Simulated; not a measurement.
# Ca5Lu: what a guessed cell relaxes into

Aim: relax a trial structure of Ca5Lu and see where it ends.

Program: an electronic-structure code. Level of theory: DFT PBE, scalar-relativistic, plane waves, PAW. These are calculated values, not measurements.

2 further runs of the same task are left out: 1 that didn't finish, 1 set aside as unsound or not needed.

**1. The system as given**

The structure is hexagonal, space group P6/mmm (No. 191). Conventional cell: a = 6.092 Å, b = 6.092 Å, c = 4.969 Å, α = 90.00°, β = 90.00°, γ = 120.00°. Ca (site symmetry mmm) has 8 Ca at 3.04 to 3.05 Å as nearest neighbours. Ca (site symmetry -6m2) is surrounded by 6 Ca at 3.04 Å. Lu (site symmetry 6/mmm) is surrounded by 18 Ca at 3.52 to 3.93 Å.

Structure file:

```
CELL_PARAMETERS angstrom
6.09217 0.00000 0.00000
-3.04608 5.27597 0.00000
0.00000 0.00000 4.96861
ATOMIC_POSITIONS crystal
Ca 0.50000 0.00000 0.50000
Ca 0.50000 0.50000 0.50000
Ca 0.00000 0.50000 0.50000
Ca 0.33333 0.66667 0.00000
Ca 0.66667 0.33333 0.00000
Lu 0.00000 0.00000 0.00000
```

A structure generator made this guess: species swapped into a database cell of YNi5 (P6/mmm, No. 191), with Lu on the Y sites and Ca on the Ni sites. Its size is a rough estimate.

**2. The guess as it stands, on a coarse mesh**

Input file input.yaml:

```yaml
crystal:
  lattice:
    - [6.09216753, 0.0, 0.0]
    - [-3.04608376, 5.27597184, 0.0]
    - [0.0, 0.0, 4.96861202]
  atoms:
    - { symbol: Ca, position: [0.5, 0.0, 0.5] }
    - { symbol: Ca, position: [0.5, 0.5, 0.5] }
    - { symbol: Ca, position: [0.0, 0.5, 0.5] }
    - { symbol: Ca, position: [0.33333333, 0.66666667, 0.0] }
    - { symbol: Ca, position: [0.66666667, 0.33333333, 0.0] }
    - { symbol: Lu, position: [0.0, 0.0, 0.0] }
basis:
  ecutwfc: 420
kpoints:
  mp_grid: { grid: [3, 3, 4] }
hamiltonian:
  xc: pbe
scf:
  occupations: { method: gaussian, width: 0.1 }
  lower_state_search: "off"
output:
  forces: true
  stress: true
  eigenvalues: true
```

Started as:

```console
$ dft run input.yaml --threads 1 --pin off --max-ram 2560MiB --backend cpu --events-out ev --progress --plain --runs-dir out
```

Output (excerpt; [...] marks lines left out):

```text
[...]
SCF converged after 9 iterations
Free energy (F): -23810.554322 eV
[...]
E sigma→0 (E₀):  -23810.519814 eV
Entropy (-TS):   -0.069016 eV (-11.503 meV/atom)
Fermi energy:    9.878581 eV
[...]
--- Forces (eV/Å), atoms counted from 1 ---
  atom   1  Ca    -0.00000000    -0.00000000     0.00000000
  atom   2  Ca     0.00000000     0.00000000     0.00000000
  atom   3  Ca     0.00000000    -0.00000000     0.00000000
  atom   4  Ca     0.00000000    -0.00000000     0.00000000
  atom   5  Ca    -0.00000000     0.00000000    -0.00000000
  atom   6  Lu     0.00000000     0.00000000     0.00000000
[...]
--- Stress (GPa, compression-positive) ---
       14.506445      -0.000000       0.000000
       -0.000000      14.506445       0.000000
        0.000000       0.000000      19.682779
  P = ⅓ Tr σ = 16.2319 GPa (162.319 kbar)
--- Band table (eV; the first three rows and the last of 9) ---
[...]
```

Wall time 3.8 s (1 thread of Arm Neoverse V2, shared host); peak memory 0.4 GiB.

From the probe: pressure 16.2 GPa, largest force 0.00 eV/Å, gap on this mesh none (metal). A cheap, loose relaxation comes first.

**3. A loose first relaxation**

Edit input.yaml of step 2 so:

```diff
@@ -25 +25,6 @@
   eigenvalues: true
+relax:
+  adjacent_minimum: "off"
+  f_tol: 0.04
+  max_steps: 70
+  cell: { stress_tol: 0.4 }
```

Started as:

```console
$ dft run input.yaml --threads 1 --pin off --max-ram 2560MiB --backend cpu --events-out ev --progress --plain --runs-dir out
```

Output:

```text
Warning: RAYON_NUM_THREADS=1 ignored (pool sized by the plan → 1); use --threads N
Engine: dft, aarch64-unknown-linux-gnu
Pseudopotentials: kind: paw
Pseudopotential: Ca, paw, valence charge 10, recommended cutoff 420 eV (normal), Ca.paw
Pseudopotential: Lu, paw, valence charge 25, recommended cutoff 420 eV (normal), Lu.paw
Functional definition: PBE
  parameter kappa = 0.804
  parameter beta = 0.06672455060314922
  exchange = pbe_x(kappa = kappa, mu = beta*pi^2/3)
  correlation = pbe_c(beta = beta)
Crystal: 6 atoms, lattice volume = 159.702 Å³
Basis set: ecut = 420 eV, 3167 PW (Γ), exchange–correlation on 90×90×72 points (8 copies of the dense FFT grid, shifted against one another)
Bands: 45, of which v1, the nominal top of the filled ones, is band 38 counted from 1 (37 counted from 0)
Symmetry: 24 space group operations
Space group: P6/mmm (ITA 191), of the structure as read, at distance tolerance 5.4e-5 Å
k-points: 9 of 36
Non-local potential: Ca, projectors of the file, l = 0: 3, l = 1: 2, l = 2: 2
Non-local potential: Lu, projectors of the file, l = 0: 3, l = 1: 2, l = 2: 2, l = 3: 3
PAW form: soft (Blöchl's): semilocal exchange-correlation on the pseudo side does not see the compensation charge
PAW one-centre angular grid: Ca, 110 points (default); XC on 64 Gauss nodes
PAW one-centre angular grid: Lu, 590 points (default); XC on 64 Gauss nodes
Initial density: superposition of atomic densities (neutral atoms: chi_scale 0, normalization atom), corrected by the library's trained network
Initial wavefunctions: pseudopotential atomic-orbital guess
Functional: x = pbe(κ = 0.804, μ = 0.2195149727645171), c = pbe(β = 0.06672455060314922)
SCF iter   1: F=—  HF=-23810.566039 eV  |F-HF|=—  |Δ(HF+E_count)|=         —  Δρ=4.47e-3  dr2=8.70e-2  ethr=1.77e-3  ⟨swp⟩=10.3  Hψ=1873  notcnv=0
preconditioner: auto → Kerker (q_TF=auto, 2.405 Å⁻¹)  [metal: Δε(μ)=0.068 eV  Ē_g=4.433 eV  σ=0.100 eV  W_gap=0.36  n_scr=32 (ndim 8)  ℏωp=15.3 eV  f_vac=0.000  D(μ)=13.43/eV (n_scr^D=150)]
SCF iter   2: F=—  HF=-23810.557010 eV  |F-HF|=—  |Δ(HF+E_count)|=   9.03e-3  Δρ=2.28e-3  dr2=1.91e-2  ethr=1.16e-4  ⟨swp⟩=1.3  Hψ=480  notcnv=0
SCF iter   3: F=—  HF=-23810.554679 eV  |F-HF|=—  |Δ(HF+E_count)|=   2.33e-3  Δρ=7.65e-4  dr2=1.92e-3  ethr=2.55e-5  ⟨swp⟩=2.1  Hψ=519  notcnv=0  defer=2
SCF iter   4: F=—  HF=-23810.555475 eV  |F-HF|=—  |Δ(HF+E_count)|=   7.96e-4  Δρ=7.87e-4  dr2=9.43e-4  ethr=2.56e-6  ⟨swp⟩=2.3  Hψ=757  notcnv=0
SCF iter   5: F=—  HF=-23810.554163 eV  |F-HF|=—  |Δ(HF+E_count)|=   1.31e-3  Δρ=1.44e-4  dr2=3.37e-5  ethr=1.26e-6  ⟨swp⟩=2.3  Hψ=759  notcnv=0
SCF iter   6: F=—  HF=-23810.554323 eV  |F-HF|=—  |Δ(HF+E_count)|=   1.60e-4  Δρ=4.45e-5  dr2=5.74e-6  ethr=4.49e-8  ⟨swp⟩=2.0  Hψ=812  notcnv=0  defer=1
SCF iter   7: F=—  HF=-23810.554322 eV  |F-HF|=—  |Δ(HF+E_count)|=   6.22e-7  Δρ=1.50e-5  dr2=4.12e-7  ethr=7.65e-9  ⟨swp⟩=2.0  Hψ=459  notcnv=0  defer=1
SCF iter   8: F=—  HF=-23810.554322 eV  |F-HF|=—  |Δ(HF+E_count)|=   8.11e-8  Δρ=4.75e-6  dr2=7.19e-8  ethr=1.33e-10  ⟨swp⟩=8.4  Hψ=1881  notcnv=0
SCF iter   9: F=-23810.554322 eV  HF=-23810.554322 eV  |F-HF|=9.21e-9  |Δ(HF+E_count)|=   2.17e-8  Δρ=2.61e-6  dr2=1.43e-8  ethr=9.58e-11  ⟨swp⟩=4.1  Hψ=1357  notcnv=0
SCF 1 converged in 9 iterations: F = -23810.554322 eV  dr2 = 1.43e-8
relax step   1: F+E_penalty+E_count = -23810.55432229 eV  Δ(F+E_penalty+E_count) = +0.000e0 eV  max|allowed force component| = 9.734e-18 eV/Å  Δτ_max = 0.0000 Å  P = +16.232 GPa  Ω = 159.702 Å³  (9 SCF iters, dr2 threshold 1.00e-7 eV, accepted)
Crystal: 6 atoms, lattice volume = 179.504 Å³
Basis set: ecut = 420 eV, 3533 PW (Γ), exchange–correlation on 90×90×72 points (8 copies of the dense FFT grid, shifted against one another)
Initial density: handed on by an earlier stage of this run
Initial wavefunctions: those handed on with the density
iter 1 solved again at ethr=5.51e-4 eV; its pass at ethr=3.10e-3 eV (dr2=4.13e-1 eV) is discarded
SCF iter   1: F=—  HF=-23812.281276 eV  |F-HF|=—  |Δ(HF+E_count)|=         —  Δρ=6.39e-3  dr2=4.09e-1  ethr=5.51e-4  ⟨swp⟩=2.0  Hψ=2745  notcnv=0
preconditioner: auto → Kerker (q_TF=auto, 2.359 Å⁻¹)  [metal: Δε(μ)=0.019 eV  Ē_g=4.725 eV  σ=0.100 eV  W_gap=0.11  n_scr=44 (ndim 8)  ℏωp=14.4 eV  f_vac=0.000  D(μ)=13.80/eV (n_scr^D=150)]
SCF iter   2: F=—  HF=-23812.233771 eV  |F-HF|=—  |Δ(HF+E_count)|=   4.75e-2  Δρ=2.72e-3  dr2=7.13e-2  ethr=5.46e-4  ⟨swp⟩=3.0  Hψ=643  notcnv=0
SCF iter   3: F=—  HF=-23812.227558 eV  |F-HF|=—  |Δ(HF+E_count)|=   6.21e-3  Δρ=1.58e-3  dr2=1.20e-2  ethr=9.50e-5  ⟨swp⟩=2.6  Hψ=730  notcnv=0
SCF iter   4: F=—  HF=-23812.220707 eV  |F-HF|=—  |Δ(HF+E_count)|=   6.85e-3  Δρ=9.00e-4  dr2=3.65e-3  ethr=1.61e-5  ⟨swp⟩=3.0  Hψ=870  notcnv=0
SCF iter   5: F=—  HF=-23812.220080 eV  |F-HF|=—  |Δ(HF+E_count)|=   6.26e-4  Δρ=3.36e-4  dr2=2.52e-4  ethr=4.87e-6  ⟨swp⟩=2.6  Hψ=833  notcnv=0
SCF iter   6: F=—  HF=-23812.220152 eV  |F-HF|=—  |Δ(HF+E_count)|=   7.16e-5  Δρ=1.24e-4  dr2=6.59e-5  ethr=3.36e-7  ⟨swp⟩=2.9  Hψ=1007  notcnv=0
SCF iter   7: F=—  HF=-23812.220154 eV  |F-HF|=—  |Δ(HF+E_count)|=   1.87e-6  Δρ=6.01e-5  dr2=8.88e-6  ethr=8.79e-8  ⟨swp⟩=2.0  Hψ=615  notcnv=0
SCF iter   8: F=—  HF=-23812.220147 eV  |F-HF|=—  |Δ(HF+E_count)|=   7.03e-6  Δρ=2.93e-5  dr2=1.29e-6  ethr=1.18e-8  ⟨swp⟩=3.0  Hψ=1019  notcnv=0
SCF iter   9: F=-23812.220147 eV  HF=-23812.220147 eV  |F-HF|=7.82e-8  |Δ(HF+E_count)|=   3.10e-7  Δρ=1.14e-5  dr2=1.83e-7  ethr=8.00e-10  ⟨swp⟩=10.9  Hψ=2692  notcnv=0
SCF 2 converged in 9 iterations: F = -23812.220147 eV  dr2 = 1.83e-7
relax step   2: F+E_penalty+E_count = -23812.22014653 eV  Δ(F+E_penalty+E_count) = -1.666e0 eV  max|allowed force component| = 3.469e-18 eV/Å  Δτ_max = 0.0000 Å  P = +10.428 GPa  Ω = 179.504 Å³  energy of the carried Pulay correction = -1.544e-3 eV  (9 SCF iters, dr2 threshold 6.00e-7 eV, accepted)
Crystal: 6 atoms, lattice volume = 200.037 Å³
Basis set: ecut = 420 eV, 3895 PW (Γ), exchange–correlation on 90×90×72 points (8 copies of the dense FFT grid, shifted against one another)
iter 1 solved again at ethr=5.13e-4 eV; its pass at ethr=3.10e-3 eV (dr2=3.85e-1 eV) is discarded
SCF iter   1: F=—  HF=-23813.358933 eV  |F-HF|=—  |Δ(HF+E_count)|=         —  Δρ=5.67e-3  dr2=3.83e-1  ethr=5.13e-4  ⟨swp⟩=2.0  Hψ=2867  notcnv=0
preconditioner: auto → Kerker (q_TF=auto, 2.317 Å⁻¹)  [metal: Δε(μ)=0.052 eV  Ē_g=4.824 eV  σ=0.100 eV  W_gap=0.29  n_scr=46 (ndim 8)  ℏωp=13.6 eV  f_vac=0.000  D(μ)=13.38/eV (n_scr^D=138)]
SCF iter   2: F=—  HF=-23813.316499 eV  |F-HF|=—  |Δ(HF+E_count)|=   4.24e-2  Δρ=2.28e-3  dr2=6.06e-2  ethr=5.11e-4  ⟨swp⟩=2.7  Hψ=556  notcnv=0
SCF iter   3: F=—  HF=-23813.310937 eV  |F-HF|=—  |Δ(HF+E_count)|=   5.56e-3  Δρ=1.12e-3  dr2=9.79e-3  ethr=8.08e-5  ⟨swp⟩=2.2  Hψ=587  notcnv=0
SCF iter   4: F=—  HF=-23813.307404 eV  |F-HF|=—  |Δ(HF+E_count)|=   3.53e-3  Δρ=9.14e-4  dr2=3.37e-3  ethr=1.31e-5  ⟨swp⟩=3.0  Hψ=863  notcnv=0
SCF iter   5: F=—  HF=-23813.307146 eV  |F-HF|=—  |Δ(HF+E_count)|=   2.58e-4  Δρ=6.64e-4  dr2=1.47e-3  ethr=4.50e-6  ⟨swp⟩=3.0  Hψ=874  notcnv=0
SCF iter   6: F=—  HF=-23813.306794 eV  |F-HF|=—  |Δ(HF+E_count)|=   3.51e-4  Δρ=2.12e-4  dr2=1.38e-4  ethr=1.96e-6  ⟨swp⟩=3.0  Hψ=877  notcnv=0
SCF iter   7: F=—  HF=-23813.306924 eV  |F-HF|=—  |Δ(HF+E_count)|=   1.29e-4  Δρ=7.85e-5  dr2=2.32e-5  ethr=1.84e-7  ⟨swp⟩=2.6  Hψ=877  notcnv=0
SCF iter   8: F=—  HF=-23813.306911 eV  |F-HF|=—  |Δ(HF+E_count)|=   1.25e-5  Δρ=3.69e-5  dr2=2.83e-6  ethr=3.09e-8  ⟨swp⟩=3.0  Hψ=1026  notcnv=0
SCF iter   9: F=-23813.306910 eV  HF=-23813.306910 eV  |F-HF|=4.96e-8  |Δ(HF+E_count)|=   9.00e-7  Δρ=1.48e-5  dr2=2.96e-7  ethr=8.00e-10  ⟨swp⟩=11.8  Hψ=2643  notcnv=0
SCF 3 converged in 9 iterations: F = -23813.306910 eV  dr2 = 2.96e-7
relax step   3: F+E_penalty+E_count = -23813.30691017 eV  Δ(F+E_penalty+E_count) = -1.087e0 eV  max|allowed force component| = 6.939e-18 eV/Å  Δτ_max = 0.0000 Å  P = +6.262 GPa  Ω = 200.037 Å³  energy of the carried Pulay correction = -2.967e-3 eV  (9 SCF iters, dr2 threshold 6.00e-7 eV, accepted)
[... 14 lines left out ...]
relax step   4: F+E_penalty+E_count = -23813.96077235 eV  Δ(F+E_penalty+E_count) = -6.539e-1 eV  max|allowed force component| = 9.059e-18 eV/Å  Δτ_max = 0.0000 Å  P = +3.213 GPa  Ω = 221.747 Å³  energy of the carried Pulay correction = -4.307e-3 eV  (9 SCF iters, dr2 threshold 6.00e-7 eV, accepted)
[... 14 lines left out ...]
relax step   5: F+E_penalty+E_count = -23814.25179114 eV  Δ(F+E_penalty+E_count) = -2.910e-1 eV  max|allowed force component| = 6.939e-18 eV/Å  Δτ_max = 0.0000 Å  P = +0.644 GPa  Ω = 245.916 Å³  energy of the carried Pulay correction = -5.634e-3 eV  (9 SCF iters, dr2 threshold 6.00e-7 eV, accepted)
[... 13 lines left out ...]
relax step   6: F+E_penalty+E_count = -23814.26773816 eV  Δ(F+E_penalty+E_count) = -1.595e-2 eV  max|allowed force component| = 5.475e-18 eV/Å  Δτ_max = 0.0000 Å  P = +0.016 GPa  Ω = 252.747 Å³  energy of the carried Pulay correction = -5.981e-3 eV  (8 SCF iters, dr2 threshold 6.00e-7 eV, accepted)
[... 12 lines left out ...]
relax step   7: F+E_penalty+E_count = -23814.34347774 eV  Δ(F+E_penalty+E_count) = -7.574e-2 eV  max|allowed force component| = 1.022e-17 eV/Å  Δτ_max = 0.0000 Å  P = +0.541 GPa  Ω = 252.747 Å³  stress off target by 9.54e-1 GPa  SCF on the basis re-selected at this cell (its energy is not comparable with the rows above)  (7 SCF iters)
[... 14 lines left out ...]
relax step   8: F+E_penalty+E_count = -23814.36598565 eV  Δ(F+E_penalty+E_count) = -2.251e-2 eV  max|allowed force component| = 1.229e-17 eV/Å  Δτ_max = 0.0000 Å  P = +0.209 GPa  Ω = 258.477 Å³  energy of the carried Pulay correction = -3.831e-4 eV  (8 SCF iters, dr2 threshold 6.00e-7 eV, accepted)
[... 12 lines left out ...]
relax step   9: F+E_penalty+E_count = -23814.37278594 eV  Δ(F+E_penalty+E_count) = -6.800e-3 eV  max|allowed force component| = 1.773e-17 eV/Å  Δτ_max = 0.0000 Å  P = -0.024 GPa  Ω = 262.808 Å³  energy of the carried Pulay correction = -6.825e-4 eV  (7 SCF iters, dr2 threshold 4.81e-7 eV, accepted)
iter 1 solved again at ethr=5.65e-6 eV; its pass at ethr=3.10e-3 eV (dr2=4.24e-3 eV) is discarded
SCF iter   1: F=—  HF=-23814.373603 eV  |F-HF|=—  |Δ(HF+E_count)|=         —  Δρ=5.82e-5  dr2=9.13e-7  ethr=5.65e-6  ⟨swp⟩=3.7  Hψ=2808  notcnv=0
eigensolver tolerance schedule: the retry pair's looser diagonalisation over-reported the residual by 4640.41 of it (diagonalisation noise at an unbounded share of the residual, at the tolerance the schedule requests for it); recorded, not acted on — ethr = c·dr2/N_el stays at c = 1.0e-1
preconditioner: auto → Kerker (q_TF=auto, 2.214 Å⁻¹)  [metal: Δε(μ)=0.053 eV  Ē_g=4.850 eV  σ=0.100 eV  W_gap=0.28  n_scr=46 (ndim 8)  ℏωp=11.9 eV  f_vac=0.000  D(μ)=14.25/eV (n_scr^D=138)]
SCF iter   2: F=—  HF=-23814.373511 eV  |F-HF|=—  |Δ(HF+E_count)|=   9.18e-5  Δρ=3.16e-5  dr2=5.73e-7  ethr=1.22e-9  ⟨swp⟩=3.2  Hψ=956  notcnv=0
SCF iter   3: F=—  HF=-23814.373515 eV  |F-HF|=—  |Δ(HF+E_count)|=   3.58e-6  Δρ=2.26e-5  dr2=1.69e-7  ethr=7.64e-10  ⟨swp⟩=2.3  Hψ=739  notcnv=0
SCF iter   4: F=—  HF=-23814.373520 eV  |F-HF|=—  |Δ(HF+E_count)|=   4.67e-6  Δρ=2.69e-6  dr2=1.44e-8  ethr=2.25e-10  ⟨swp⟩=2.0  Hψ=748  notcnv=0
SCF iter   5: F=-23814.373520 eV  HF=-23814.373520 eV  |F-HF|=6.98e-10  |Δ(HF+E_count)|=   1.24e-8  Δρ=5.26e-7  dr2=1.67e-9  ethr=5.12e-12  ⟨swp⟩=6.9  Hψ=1625  notcnv=0
SCF 10 converged in 5 iterations: F = -23814.373520 eV  dr2 = 1.67e-9
relax step  10: F+E_penalty+E_count = -23814.37351954 eV  Δ(F+E_penalty+E_count) = -7.336e-4 eV  max|allowed force component| = 8.481e-18 eV/Å  Δτ_max = 0.0000 Å  P = -0.024 GPa  Ω = 262.808 Å³  stress off target by 5.08e-2 GPa  SCF on the basis re-selected at this cell (its energy is not comparable with the rows above)  (5 SCF iters)
basis re-selected at this cell: Δ(F+E_penalty+E_count) = -7.336e-4 eV, ΔP = +0.000 GPa vs the last step (what re-selecting the basis moved, of the pressure what is left beyond the Pulay correction that the steps carried, after the strain that the cell walked since its last selection, with what the two solves' SCF thresholds leave and, on support functions, any second-order correction that the steps lacked; it is no measure of the basis error at this ecutwfc). This SCF's stress stands 5.08e-2 GPa from its target on what of the cell is left free (relax.cell.stress_tol is 4.00e-1 GPa) and its largest allowed force component is 8.48e-18 eV/Å (relax.f_tol is 4.00e-2 eV/Å): within both
SCF converged after 5 iterations
Free energy (F): -23814.373520 eV
Harris-Foulkes:  -23814.373520 eV  (|F-HF|=6.98e-10)
Internal energy: -23814.302280 eV  (E = F + TS)
E sigma→0 (E₀):  -23814.337900 eV
Entropy (-TS):   -0.071239 eV (-11.873 meV/atom)
Fermi energy:    5.339420 eV
--- Per-component energies (eV) ---
  E_band       = -1112.437391
  E_kinetic    = 1788.128387
  E_local      = -13016.579681  (includes V_loc(G=0)·N_el)
  E_nonlocal   = 896.933175
  E_hartree    = 5143.299308
  E_xc         = -893.468658
  E_vxc        = -1099.602910  (∫ρ·V_xc dr)
  E_paw        = -11665.040298  (= ΣΔE_a)
  E_vpaw       = 32.085501  (= ΣTr[D̂ρ^β])
  E_aug_tail   = 0.000005  (compensation charges beyond the density's cutoff)
  E_ewald      = -6067.574517
  E_smearing   = -0.071239  (= −TS)
  E_closure    = 0.000000  (closes the sum)
  Σ components = -23814.373520   (vs F -23814.373520, Δ=0.00e0)
--- Forces (eV/Å), atoms counted from 1 ---
  atom   1  Ca     0.00000000     0.00000000     0.00000000
  atom   2  Ca     0.00000000    -0.00000000     0.00000000
  atom   3  Ca     0.00000000    -0.00000000     0.00000000
  atom   4  Ca     0.00000000     0.00000000     0.00000000
  atom   5  Ca    -0.00000000     0.00000000    -0.00000000
  atom   6  Lu     0.00000000     0.00000000     0.00000000
  max |Σ_I F_I| component: 4.63e-18 eV/Å
--- Stress (GPa, compression-positive) ---
       -0.050768      -0.000000       0.000000
        0.000000      -0.050768       0.000000
        0.000000       0.000000       0.029089
  P = ⅓ Tr σ = -0.0241 GPa (-0.241 kbar)
--- Band table (eV; the first three rows and the last of 9) ---
  k-point 0: bands = ["-52.9778", "-36.6593", "-36.6279", "-36.6279", "-36.5089", "-36.5050", "-23.5812", "-23.5202", "-23.5202", "-17.8378", "-17.7382", "-17.7382", "-17.6950", "-17.6018", "-17.6018", "-17.5935", "-17.5378", "-17.5378", "-17.5175", "-17.5175", "-17.5070", "-17.4741", "-17.4741", "-17.4590", "-1.6495", "-1.6454", "-1.6454", "-1.6346", "-1.6346", "-1.6281", "-1.6273", "1.1296", "3.8752", "4.7064", "4.7064", "4.8755", "5.1209", "5.3041", "5.3209", "5.3209", "5.5982", "5.5982", "5.6854", "6.4708", "6.4708"]
  k-point 1: bands = ["-52.9778", "-36.6589", "-36.6279", "-36.6279", "-36.5092", "-36.5050", "-23.5812", "-23.5201", "-23.5201", "-17.8458", "-17.7375", "-17.7375", "-17.6720", "-17.6153", "-17.6153", "-17.5935", "-17.5357", "-17.5357", "-17.5039", "-17.5039", "-17.4984", "-17.4831", "-17.4770", "-17.4770", "-1.6496", "-1.6454", "-1.6454", "-1.6347", "-1.6347", "-1.6281", "-1.6273", "1.3956", "3.2655", "4.8699", "4.8699", "4.8714", "4.9470", "5.2834", "5.2834", "5.6005", "5.6005", "5.8857", "5.8942", "6.0085", "6.0085"]
  k-point 2: bands = ["-52.9778", "-36.6586", "-36.6279", "-36.6279", "-36.5096", "-36.5050", "-23.5812", "-23.5201", "-23.5201", "-17.8534", "-17.7369", "-17.7369", "-17.6408", "-17.6260", "-17.6260", "-17.5935", "-17.5333", "-17.5333", "-17.5155", "-17.4929", "-17.4929", "-17.4902", "-17.4801", "-17.4801", "-1.6497", "-1.6453", "-1.6453", "-1.6347", "-1.6347", "-1.6281", "-1.6273", "1.9829", "2.3876", "4.8271", "5.2491", "5.2512", "5.2512", "5.2901", "5.2901", "5.3849", "5.3849", "5.5961", "5.5961", "6.0334", "6.2134"]
  k-point 8: bands = ["-52.9778", "-36.6433", "-36.6433", "-36.6279", "-36.5073", "-36.5073", "-23.5812", "-23.5201", "-23.5201", "-17.7333", "-17.7333", "-17.7042", "-17.6339", "-17.6339", "-17.6313", "-17.6313", "-17.6269", "-17.5674", "-17.4964", "-17.4964", "-17.4962", "-17.4886", "-17.4886", "-17.4762", "-1.6497", "-1.6453", "-1.6453", "-1.6346", "-1.6346", "-1.6280", "-1.6275", "2.9771", "3.5259", "3.5259", "3.6207", "3.6207", "4.2045", "5.7191", "5.7191", "5.8025", "5.8025", "6.2547", "6.2547", "6.5098", "6.6297"]
--- Relaxed structure (8 steps of the walk, 8 accepted, 2 SCFs on fresh bases) ---
  F+E_penalty+E_count = -23814.37351954 eV   max|allowed force component| = 8.481e-18 eV/Å   (the final SCF, on the basis selected at the relaxed cell)
  cell:  # Å, volume = 262.8078 Å³
    - [6.958918345656013, -3.29745832841446e-9, 4.548427235169632e-17]
    - [-3.4794591699723245, 6.026600071848416, -2.2742136157183102e-17]
    - [3.709577934680019e-17, -3.674496769335454e-34, 6.266487246239137]
  atoms:
    - { symbol: Ca, position: [0.4999999999999999, -1.4583430552037617e-27, 0.4999999999999998] }
    - { symbol: Ca, position: [0.49999999999999994, 0.4999999999999999, 0.4999999999999998] }
    - { symbol: Ca, position: [-2.6653408988557168e-18, 0.4999999999999999, 0.4999999999999998] }
    - { symbol: Ca, position: [0.3333333333333333, 0.6666666666666665, -1.087019004261671e-34] }
    - { symbol: Ca, position: [0.6666666666666665, 0.33333333333333315, 0.0] }
    - { symbol: Lu, position: [3.848472515805458e-36, 5.632421489086681e-35, -3.3647509226049765e-38] }
```

It took 54 s on 1 thread of Arm Neoverse V2, shared host; peak memory 0.49 GiB.

The steps of the relaxation:

```csv
step,E - E(step 1) (eV/cell),largest force component (eV/Å),pressure (GPa),volume (Å³)
1,0.0000,0.0000,16.23,159.70
2,-1.6658,0.0000,10.43,179.50
3,-2.7526,0.0000,6.26,200.04
4,-3.4064,0.0000,3.21,221.75
5,-3.6975,0.0000,0.64,245.92
6,-3.7134,0.0000,0.02,252.75
7,-3.7892,0.0000,0.54,252.75
8,-3.8117,0.0000,0.21,258.48
9,-3.8185,0.0000,-0.02,262.81
10,-3.8192,0.0000,-0.02,262.81
```

Step 1 is the start. Steps 7, 10 each repeat the geometry before them on a plane-wave basis chosen anew, so the energy can jump there without any move.

|  | before | after | change |
| --- | --- | --- | --- |
| a (Å) | 6.092 | 6.959 | +14.2 % |
| b (Å) | 6.092 | 6.959 | +14.2 % |
| c (Å) | 4.969 | 6.266 | +26.1 % |
| volume (Å³/atom) | 26.62 | 43.80 | +64.6 % |
| shortest distance (Å) | 3.044 | 3.479 | +14.3 % |
| space group (0.01 Å) | P6/mmm | P6/mmm | same |

Forces and stress were held to the start's 24 operations: a distortion of lower symmetry was not tested.

(Part 1 of 2 ends here.)
